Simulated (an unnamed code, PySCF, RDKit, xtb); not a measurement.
# Which structure has the formula CH6B2Si?, part 2 of 2

Only the formula CH6B2Si is given. Aim: find the structure of lowest free energy at 298.15 K, then its properties.

xtb, the unnamed code and PySCF; isolated molecules. Earlier steps stand in the parts before.

## (11) c415a at MP2/def2-TZVPP

Input file input.yaml:

```yaml
basis:
  gaussian:
    orbitals: def2-TZVPP
crystal:
  periodic: [false, false, false]
  atoms:
    - {symbol: C, position_ang: [0.796159, 0.975419, 1.657811]}
    - {symbol: B, position_ang: [1.802815, 1.987558, 1.750471]}
    - {symbol: B, position_ang: [0.477798, 1.960619, 0.652567]}
    - {symbol: Si, position_ang: [-0.748432, 2.540414, -0.815857]}
    - {symbol: H, position_ang: [2.787221, 2.453779, 2.232618]}
    - {symbol: H, position_ang: [1.436625, 2.861212, 0.788587]}
    - {symbol: H, position_ang: [0.446945, 0.037858, 2.064150]}
    - {symbol: H, position_ang: [0.001661, 2.673406, -2.102715]}
    - {symbol: H, position_ang: [-1.850455, 1.552592, -1.004827]}
    - {symbol: H, position_ang: [-1.348832, 3.873445, -0.501440]}
total_charge: 0
correlation:
  method: mp2
  frozen_orbitals: {B: 1, Si: 5, H: 0, C: 1}
```

Command:

```bash
$ dft run input.yaml --threads 1 --pin off --max-ram 2610MiB --events-out events.jsonl --progress --plain --runs-dir runs
```

What it wrote, cut to the lines that bear on the results:

```text
Warning: RAYON_NUM_THREADS=1 ignored (pool sized by the plan → 1); use --threads N
Functional definition: HF
  name "HF"
[...]
1267 factors; integrals over basis functions are off by at most 7.9e-4 eV
[...]
mean field -10330.91333103 eV, -379.6540623706 hartree, gradient 2.2e-6 eV, S^2 0.000000; 0 other end points of the search recorded, 0 dependent functions left out
8 core orbitals not correlated: weight in the atoms' cores, before any rotation towards them, 1.000 or more for the frozen orbitals, at most 0.000 for the correlated occupied ones
reference -10330.91333103 eV, -379.6540623706 hartree; 10, 10 occupied and 201, 201 virtual orbitals, 1267 factors
second order -13.44755990 eV of doubles, -0.00000000 eV of singles
Total energy: -10344.36089092 eV, -380.1482510818 hartree
```

It took 22 s on 1 thread of AMD EPYC (Zen 3), shared host.

## (12) c677a at CCSD(T)/def2-SVP

Input file input.yaml:

```yaml
crystal:
  periodic: [false, false, false]
  atoms:
    - symbol: C
      position_ang: [-2.111763, 1.993982, 2.000048]
    - symbol: B
      position_ang: [-2.037609, 1.185953, 0.818575]
    - symbol: B
      position_ang: [-2.056843, 0.626510, 2.425573]
    - symbol: Si
      position_ang: [-1.580972, -0.959621, 0.977095]
    - symbol: H
      position_ang: [-2.125481, 1.164349, -0.371204]
    - symbol: H
      position_ang: [-2.310556, 2.998658, 2.347267]
    - symbol: H
      position_ang: [-2.169658, -0.129119, 3.342075]
    - symbol: H
      position_ang: [-0.748841, -0.932709, -0.260159]
    - symbol: H
      position_ang: [-0.778307, -1.714663, 1.981863]
    - symbol: H
      position_ang: [-2.855643, -1.683990, 0.707776]
basis:
  gaussian:
    orbitals: def2-SVP
correlation:
  method: ccsd_t
  frozen_orbitals: {B: 1, Si: 5, H: 0, C: 1}
```

Command:

```bash
$ dft run input.yaml --threads 1 --pin off --max-ram 2610MiB --events-out events.jsonl --progress --plain --runs-dir runs
```

What it wrote, cut to the lines that bear on the results:

```text
Warning: RAYON_NUM_THREADS=1 ignored (pool sized by the plan → 1); use --threads N
[... 2 set-up lines as earlier in the session ...]
[...]
907 factors; integrals over basis functions are off by at most 1.3e-3 eV
[...]
mean field -10324.91138823 eV, -379.4334950411 hartree, gradient 5.0e-6 eV, S^2 0.000000; 0 other end points of the search recorded, 0 dependent functions left out
8 core orbitals not correlated: weight in the atoms' cores, before any rotation towards them, 1.000 or more for the frozen orbitals, at most 0.000 for the correlated occupied ones
reference -10324.91138823 eV, -379.4334950411 hartree; 10, 10 occupied and 72, 72 virtual orbitals, 907 factors
second order -11.26934070 eV of doubles, -0.00000000 eV of singles
cycle   1  -12.13843699 eV  change   -8.7e-1 eV  update   8.6e-2
[...]
cycle   9  -12.60173166 eV  change    5.8e-6 eV  update   1.4e-5
perturbative correction -0.49355903 eV, -0.0181379599 hartree
Total energy: -10338.00667892 eV, -379.9147380976 hartree
```

It took 22 s on 1 thread of AMD EPYC (Zen 3), shared host.

## (13) Putting it together

Energies in kcal/mol from c415a; G adds the thermal terms to the CCSD(T)/def2-SVP + MP2/def2-TZVPP - MP2/def2-SVP energy.

| label | SMILES | spin | PBE0-D3(BJ)/pcseg-1 | HF/def2-SVP | MP2/def2-SVP | CCSD(T)/def2-SVP + MP2/def2-TZVPP - MP2/def2-SVP | G | share at equilibrium | T1 |
| --- | --- | --- | --- | --- | --- | --- | --- | --- | --- |
| c415a | [SiH3][B]12[H][BH]1[CH]2 ‡ | singlet | 0.0 | 0.0 | 0.0 | 0.0 | 0.0 | 100.0 % | 0.012 |
| c677a | [CH]1[BH]2[SiH3][BH]12 ‡ | singlet | 9.9 | 14.1 | 10.9 | 9.4 | 8.8 | < 0.1 % | 0.012 |
| c692a | B1CB[SiH2]1 | singlet | 19.2 | 19.8 | 24.9 | 21.6 | 22.5 | < 0.1 % | 0.015 |

‡ marks the bonded skeleton alone, with all bonds drawn single: no Lewis structure was assigned that passes a check against the bond lengths.

Lowest found: c415a, `[SiH3][B]12[H][BH]1[CH]2` ‡, a singlet of point group Cs. Bond lengths: C1–B2 1.431 Å, C1–B3 1.443 Å, B2–B3 1.721 Å, B3–Si4 1.999 Å, B2–H5 1.191 Å, B3–H6 1.322 Å, C1–H7 1.080 Å, Si4–H8 1.495 Å, Si4–H9 1.492 Å, Si4–H10 1.495 Å. Some angles: C1–B2–B3 53.5°, B2–C1–B3 73.6°, C1–B3–B2 52.9°, C1–B3–Si4 147.7°, B2–B3–Si4 159.4°, C1–B2–H5 152.2°, B3–B2–H5 154.2°, B2–C1–H7 144.8°, B3–C1–H7 141.6°, C1–B3–H6 103.5°. H6 bridges B3 and B2 (1.322 and 1.350 Å).

```xyz
10

C     0.7962    0.9754    1.6578
B     1.8028    1.9876    1.7505
B     0.4778    1.9606    0.6526
Si   -0.7484    2.5404   -0.8159
H     2.7872    2.4538    2.2326
H     1.4366    2.8612    0.7886
H     0.4469    0.0379    2.0642
H     0.0017    2.6734   -2.1027
H    -1.8505    1.5526   -1.0048
H    -1.3488    3.8734   -0.5014
```

‡ marks the bonded skeleton alone, with all bonds drawn single: no Lewis structure was assigned that passes a check against the bond lengths.

## (14) Density, orbitals and dipole (PBE0/def2-TZVPD)

Input file input.yaml:

```yaml
crystal:
  periodic: [false, false, false]
  atoms:
    - {symbol: C, position_ang: [0.796159, 0.975419, 1.657811]}
    - {symbol: B, position_ang: [1.802815, 1.987558, 1.750471]}
    - {symbol: B, position_ang: [0.477798, 1.960619, 0.652567]}
    - {symbol: Si, position_ang: [-0.748432, 2.540414, -0.815857]}
    - {symbol: H, position_ang: [2.787221, 2.453779, 2.232618]}
    - {symbol: H, position_ang: [1.436625, 2.861212, 0.788587]}
    - {symbol: H, position_ang: [0.446945, 0.037858, 2.064150]}
    - {symbol: H, position_ang: [0.001661, 2.673406, -2.102715]}
    - {symbol: H, position_ang: [-1.850455, 1.552592, -1.004827]}
    - {symbol: H, position_ang: [-1.348832, 3.873445, -0.501440]}
basis:
  gaussian:
    orbitals: def2-TZVPD
hamiltonian:
  xc: pbe0
output: {forces: true, orbitals: {seedname: orbitals}}
```

Command:

```bash
$ dft run input.yaml --threads 1 --pin off --max-ram 2610MiB --events-out events.jsonl --progress --plain --runs-dir runs
```

What it wrote, cut to the lines that bear on the results:

```text
Warning: RAYON_NUM_THREADS=1 ignored (pool sized by the plan → 1); use --threads N
[... 2 set-up lines as earlier in the session ...]
[...]
1106 factors; their error is unknown
[...]
mean field -10358.11575269 eV, -380.6537329282 hartree, gradient 2.0e-5 eV, S^2 0.000000; 0 other end points of the search recorded, 0 dependent functions left out
[...]
reference -10358.11579069 eV, -380.6537343250 hartree; 18, 18 occupied and 190, 190 virtual orbitals, 1106 factors
[...]
Atom 5 at     1.436625     2.861212     0.788587 Å, force    -0.023726    -0.055544     0.020708 eV/Å
Atom 6 at     0.446945     0.037858     2.064150 Å, force     0.078641     0.204895    -0.087188 eV/Å
Atom 7 at     0.001661     2.673406    -2.102715 Å, force    -0.059540    -0.012910     0.092952 eV/Å
Atom 8 at    -1.850455     1.552592    -1.004827 Å, force     0.077179     0.070940     0.011581 eV/Å
Atom 9 at    -1.348832     3.873445    -0.501440 Å, force     0.039705    -0.100755    -0.024426 eV/Å
Dipole moment:     0.072966     0.041023     0.030909 e Å
```

It took 25 s on 1 thread of AMD EPYC (Zen 3), shared host; peak memory 0.45 GiB.

## (15) Frequencies after a tight-binding relaxation (GFN2-xTB)

Input file start.xyz:

```xyz
10
c415a
C      0.796159     0.975419     1.657811
B      1.802815     1.987558     1.750471
B      0.477798     1.960619     0.652567
Si    -0.748432     2.540414    -0.815857
H      2.787221     2.453779     2.232618
H      1.436625     2.861212     0.788587
H      0.446945     0.037858     2.064150
H      0.001661     2.673406    -2.102715
H     -1.850455     1.552592    -1.004827
H     -1.348832     3.873445    -0.501440
```

Command:

```bash
$ xtb start.xyz --gfn 2 --ohess tight
```

What it wrote, cut to the lines that bear on the results:

```text
[...]
         ::                     SUMMARY                     ::
         :::::::::::::::::::::::::::::::::::::::::::::::::::::
         :: total energy              -9.311820688700 Eh    ::
         :: gradient norm              0.000400013134 Eh/a0 ::
         :: HOMO-LUMO gap              3.762492590837 eV    ::
         ::.................................................::
         :: SCC energy                -9.445359972920 Eh    ::
         :: -> isotropic ES            0.046987594831 Eh    ::
         :: -> anisotropic ES          0.004485610246 Eh    ::
         :: -> anisotropic XC          0.004788428499 Eh    ::
         :: -> dispersion             -0.005019610277 Eh    ::
         :: repulsion energy           0.133539284219 Eh    ::
         :: add. restraining           0.000000000000 Eh    ::
         :: total charge               0.000000000000 e     ::
         :::::::::::::::::::::::::::::::::::::::::::::::::::::
[...]
          | TOTAL ENERGY               -9.311820688693 Eh   |
          | TOTAL ENTHALPY             -9.243025846370 Eh   |
          | TOTAL FREE ENERGY          -9.279856820741 Eh   |
          | GRADIENT NORM               0.000400088024 Eh/α |
[...]
```

## (16) Electronic excitations (TD-B3LYP/def2-SVPD)

An in-house driver calls PySCF's response routines at TD-B3LYP/def2-SVPD; it has no typed input.

What it wrote:

```text
coarse grid: 8608 points
cycle   1  E = -380.6327833515  dE =  2.585e-01  |g| = 4.225e-01  |ddm| = 5.814e+00
cycle   2  E = -380.5725380158  dE =  6.025e-02  |g| = 6.040e-01  |ddm| = 1.724e+00
cycle   3  E = -380.6831405675  dE = -1.106e-01  |g| = 6.859e-02  |ddm| = 9.611e-01
cycle   4  E = -380.6844062203  dE = -1.266e-03  |g| = 2.562e-02  |ddm| = 2.507e-01
cycle   5  E = -380.6846194005  dE = -2.132e-04  |g| = 3.497e-03  |ddm| = 6.056e-02
cycle   6  E = -380.6846235619  dE = -4.161e-06  |g| = 1.602e-03  |ddm| = 1.089e-02
final grid: 77784 points
cycle   7  E = -380.7417951377  dE = -1.965e-05  |g| = 3.186e-03  |ddm| = 1.250e-01
cycle   8  E = -380.7417917059  dE =  3.432e-06  |g| = 4.567e-03  |ddm| = 1.672e-02
cycle   9  E = -380.7417982694  dE = -6.563e-06  |g| = 3.317e-04  |ddm| = 8.379e-03
cycle  10  E = -380.7417982959  dE = -2.643e-08  |g| = 1.745e-04  |ddm| = 8.705e-04
cycle  11  E = -380.7417983053  dE = -9.457e-09  |g| = 3.752e-05  |ddm| = 3.535e-04
cycle  12  E = -380.7417983057  dE = -3.905e-10  |g| = 7.429e-06  |ddm| = 8.402e-05
converged SCF energy = -380.7417983057

Static polarisability (au): isotropic 70.276, principal 53.935 65.893 91.001

Singlet excitations
state   eV       nm        f      main configurations
  1   5.8447    212.1   0.00337   H->L 0.96
  2   6.3063    196.6   0.00000   H->L+1 0.95
  3   6.5473    189.4   0.18531   H-1->L 0.91
  4   7.0242    176.5   0.00000   H-2->L 0.94
  5   7.1404    173.6   0.06684   H-1->L+1 0.54, H->L+3 0.37
  6   7.3382    169.0   0.05842   H->L+2 0.93
  7   7.3814    168.0   0.01763   H-1->L+2 0.93
  8   7.4944    165.4   0.00716   H-1->L+3 0.89

Triplet excitations (Tamm-Dancoff, eV): 5.1533 5.2627 5.5488
```

The roots found:

| excited state | energy (eV) | strength |
| --- | --- | --- |
| 1 | 5.845 | 0.0034 |
| 2 | 6.306 | 0.0000 |
| 3 | 6.547 | 0.1853 |
| 4 | 7.024 | 0.0000 |
| 5 | 7.140 | 0.0668 |
| 6 | 7.338 | 0.0584 |
| 7 | 7.381 | 0.0176 |
| 8 | 7.494 | 0.0072 |

## (17) NMR shieldings (GIAO PBE0/pcSseg-1)

An in-house driver calls PySCF's response routines at GIAO PBE0/pcSseg-1; it has no typed input.

What it wrote:

```text
coarse grid: 8608 points
cycle   1  E = -380.5244959694  dE =  3.060e-01  |g| = 3.975e-01  |ddm| = 2.786e+00
cycle   2  E = -380.4905790934  dE =  3.392e-02  |g| = 5.179e-01  |ddm| = 7.686e-01
cycle   3  E = -380.5682763419  dE = -7.770e-02  |g| = 6.202e-02  |ddm| = 4.954e-01
cycle   4  E = -380.5692838591  dE = -1.008e-03  |g| = 1.974e-02  |ddm| = 7.852e-02
cycle   5  E = -380.5694035412  dE = -1.197e-04  |g| = 3.039e-03  |ddm| = 2.447e-02
cycle   6  E = -380.5694063187  dE = -2.778e-06  |g| = 1.305e-03  |ddm| = 5.194e-03
final grid: 77784 points
cycle   7  E = -380.5912395941  dE = -1.835e-05  |g| = 3.782e-03  |ddm| = 2.265e-02
cycle   8  E = -380.5912375001  dE =  2.094e-06  |g| = 4.632e-03  |ddm| = 8.690e-03
cycle   9  E = -380.5912440081  dE = -6.508e-06  |g| = 5.417e-04  |ddm| = 4.487e-03
cycle  10  E = -380.5912440900  dE = -8.182e-08  |g| = 1.487e-04  |ddm| = 6.946e-04
cycle  11  E = -380.5912440958  dE = -5.867e-09  |g| = 4.621e-05  |ddm| = 1.721e-04
cycle  12  E = -380.5912440964  dE = -6.038e-10  |g| = 1.103e-05  |ddm| = 5.369e-05
converged SCF energy = -380.5912440964

GIAO shielding tensors (ppm)
atom      isotropic    diamagn.    paramagn.     s11        s22        s33       span
  0 C       39.263     260.592    -221.328    -76.807    -28.635    223.233    300.040
  1 B       82.731     198.714    -115.984     -1.195    100.216    149.170    150.365
  2 B       82.864     202.918    -120.054    -23.551    112.652    159.491    183.041
  3 Si     459.906     879.875    -419.969    439.674    464.053    475.990     36.316
  4 H       25.743      27.582      -1.840     24.717     25.592     26.918      2.201
  5 H       24.364      25.858      -1.494     20.578     25.314     27.201      6.623
  6 H       23.398      32.135      -8.737     19.127     24.910     26.158      7.031
  7 H       27.505      28.163      -0.658     24.487     25.497     32.531      8.044
  8 H       27.270      28.521      -1.250     23.914     25.666     32.231      8.317
  9 H       27.505      27.592      -0.086     24.485     25.499     32.532      8.047
```

Isotropic shieldings (absolute, not shifts):

| atoms | shielding (ppm) |
| --- | --- |
| C1 | 39.3 |
| B2 | 82.7 |
| B3 | 82.9 |
| Si4 | 459.9 |
| H5 | 25.74 |
| H6 | 24.36 |
| H7 | 23.40 |
| H8 | 27.50 |
| H9 | 27.27 |
| H10 | 27.51 |

## (18) The cation at the same geometry (PBE0/def2-TZVPD)

input.yaml: that of step 14 with these lines changed.

```diff
@@ -18,2 +18,5 @@
   xc: pbe0
-output: {forces: true, orbitals: {seedname: orbitals}}
+total_charge: 1
+magnetization:
+  spin_polarized: true
+  initial_magnetization: 1
```

Command:

```bash
$ dft run input.yaml --threads 1 --pin off --max-ram 2610MiB --events-out events.jsonl --progress --plain --runs-dir runs
```

What it wrote, cut to the lines that bear on the results:

```text
Warning: RAYON_NUM_THREADS=1 ignored (pool sized by the plan → 1); use --threads N
[... 2 set-up lines as earlier in the session ...]
[...]
1106 factors; their error is unknown
[...]
mean field -10347.88024004 eV, -380.2775847763 hartree, gradient 8.7e-6 eV, S^2 0.756787; 4 other end points of the search recorded, 0 dependent functions left out
reference -10347.88027569 eV, -380.2775860865 hartree; 18, 17 occupied and 190, 191 virtual orbitals, 1106 factors
Total energy: -10347.88027569 eV, -380.2775860865 hartree
```

Run time: 2.1 min. Hardware: 1 thread of AMD EPYC (Zen 3), shared host; peak memory 0.71 GiB.

Difference from the parent: 10.24 eV.

## (19) The anion at the same geometry (PBE0/def2-TZVPD)

Input file input.yaml:

```yaml
crystal:
  periodic: [false, false, false]
  atoms:
    - symbol: C
      position_ang: [0.796159, 0.975419, 1.657811]
    - symbol: B
      position_ang: [1.802815, 1.987558, 1.750471]
    - symbol: B
      position_ang: [0.477798, 1.960619, 0.652567]
    - symbol: Si
      position_ang: [-0.748432, 2.540414, -0.815857]
    - symbol: H
      position_ang: [2.787221, 2.453779, 2.232618]
    - symbol: H
      position_ang: [1.436625, 2.861212, 0.788587]
    - symbol: H
      position_ang: [0.446945, 0.037858, 2.064150]
    - symbol: H
      position_ang: [0.001661, 2.673406, -2.102715]
    - symbol: H
      position_ang: [-1.850455, 1.552592, -1.004827]
    - symbol: H
      position_ang: [-1.348832, 3.873445, -0.501440]
basis:
  gaussian: {orbitals: def2-TZVPD}
total_charge: -1
magnetization: {spin_polarized: true, initial_magnetization: 1}
hamiltonian: {xc: pbe0}
scf: {lower_state_search: off}
```

Command:

```bash
$ dft run input.yaml --threads 1 --pin off --max-ram 2610MiB --events-out events.jsonl --progress --plain --runs-dir runs
```

What it wrote, cut to the lines that bear on the results:

```text
Warning: RAYON_NUM_THREADS=1 ignored (pool sized by the plan → 1); use --threads N
[... 2 set-up lines as earlier in the session ...]
[...]
1106 factors; their error is unknown
[...]
a density is far from that of the atoms, so the factors are made again for it
1455 factors; integrals over basis functions are off by at most 7.1e-4 eV
mean field -10357.34668464 eV, -380.6254701988 hartree, gradient 3.1e-6 eV, S^2 0.751822; 0 other end points of the search recorded, 0 dependent functions left out
reference -10357.34672205 eV, -380.6254715737 hartree; 19, 18 occupied and 189, 190 virtual orbitals, 1455 factors
Total energy: -10357.34672205 eV, -380.6254715737 hartree
Checks for a lower state left out: stability, starts, cluster_reference, orbital_swaps, neighbouring_geometries, increment
```

It took 2.5 min on 1 thread of AMD EPYC (Zen 3), shared host; peak memory 0.7 GiB.

Parent less the species with the added electron: -0.77 eV. The extra electron isn't bound at this geometry, so the number measures the basis, not the molecule.

## (20) The triplet at the same geometry (PBE0/def2-TZVPD)

input.yaml: that of step 19 with these lines changed.

```diff
@@ -1 +1,4 @@
+basis:
+  gaussian:
+    orbitals: def2-TZVPD
 crystal:
@@ -23,7 +26,7 @@
       position_ang: [-1.348832, 3.873445, -0.501440]
-basis:
-  gaussian: {orbitals: def2-TZVPD}
-total_charge: -1
-magnetization: {spin_polarized: true, initial_magnetization: 1}
-hamiltonian: {xc: pbe0}
-scf: {lower_state_search: off}
+total_charge: 0
+hamiltonian:
+  xc: {name: PBE0}
+magnetization:
+  spin_polarized: true
+  initial_magnetization: 2
```

Command:

```bash
$ dft run input.yaml --threads 1 --pin off --max-ram 2610MiB --events-out events.jsonl --progress --plain --runs-dir runs
```

What it wrote, cut to the lines that bear on the results:

```text
Warning: RAYON_NUM_THREADS=1 ignored (pool sized by the plan → 1); use --threads N
[... 2 set-up lines as earlier in the session ...]
[...]
1106 factors; their error is unknown
[...]
mean field -10353.01034418 eV, -380.4661126261 hartree, gradient 1.6e-6 eV, S^2 2.008624; 5 other end points of the search recorded, 0 dependent functions left out
reference -10353.01038638 eV, -380.4661141768 hartree; 19, 17 occupied and 189, 191 virtual orbitals, 1106 factors
Total energy: -10353.01038638 eV, -380.4661141768 hartree
```

Run time: 4.7 min. Hardware: 1 thread of AMD EPYC (Zen 3), shared host; peak memory 0.72 GiB.

It lies 5.11 eV above the singlet.

## (21) Summary of results

The summary covers parts 1 to 2.

| quantity | value |
| --- | --- |
| lowest structure found | hydrogen-bridged, singlet, Cs |
| next finalist | [CH]1[BH]2[SiH3][BH]12 ‡, singlet, 8.8 kcal/mol higher in G |
| share at equilibrium, among the finalists | 100.0 % |
| funnel | 45 starts, 35 minima at GFN2-xTB, 19 screening runs, 6 relaxed, 3 ranked |
| harmonic wavenumbers, lowest and highest (PBE0-D3(BJ)/pcseg-1) | 54 and 3346 cm⁻¹ |
| rotational constants, same geometry | 0.704, 0.09466, 0.08594 cm⁻¹ |
| dipole moment (PBE0/def2-TZVPD) | 0.43 D |
| HOMO energy (PBE0/def2-TZVPD) | -8.21 eV |
| LUMO energy (PBE0/def2-TZVPD) | -0.82 eV |
| HOMO–LUMO gap (PBE0/def2-TZVPD) | 7.40 eV |
| lowest excitation (TD-B3LYP/def2-SVPD) | 5.84 eV (f = 0.003) |
| strongest of the states computed, same level | 6.55 eV (f = 0.185) |
| lowest triplet excitation, same level, Tamm-Dancoff | 5.15 eV |
| vertical ionisation energy | 10.24 eV |
| vertical electron affinity | -0.77 eV (unbound: the value depends on the basis) |
| vertical triplet less singlet | +5.11 eV |

The search ends on a hydrogen-bridged structure, in which H6 bridges B3 and B2 (1.322 and 1.350 Å). The margin of 8.8 kcal/mol over the next finalist is beyond the usual error of the last level; it says nothing of structures that weren't ranked. PBE0-D3(BJ)/pcseg-1, HF/def2-SVP and MP2/def2-SVP already put its bonding pattern lowest among the structures in one piece. 2 minima inside the window were never screened. Lowest found is not proven lowest: the search is finite, and each finalist counts with one conformer. Patterns outside the rules of the enumeration were met only by chance.

‡ marks the bonded skeleton alone, with all bonds drawn single: no Lewis structure was assigned that passes a check against the bond lengths.
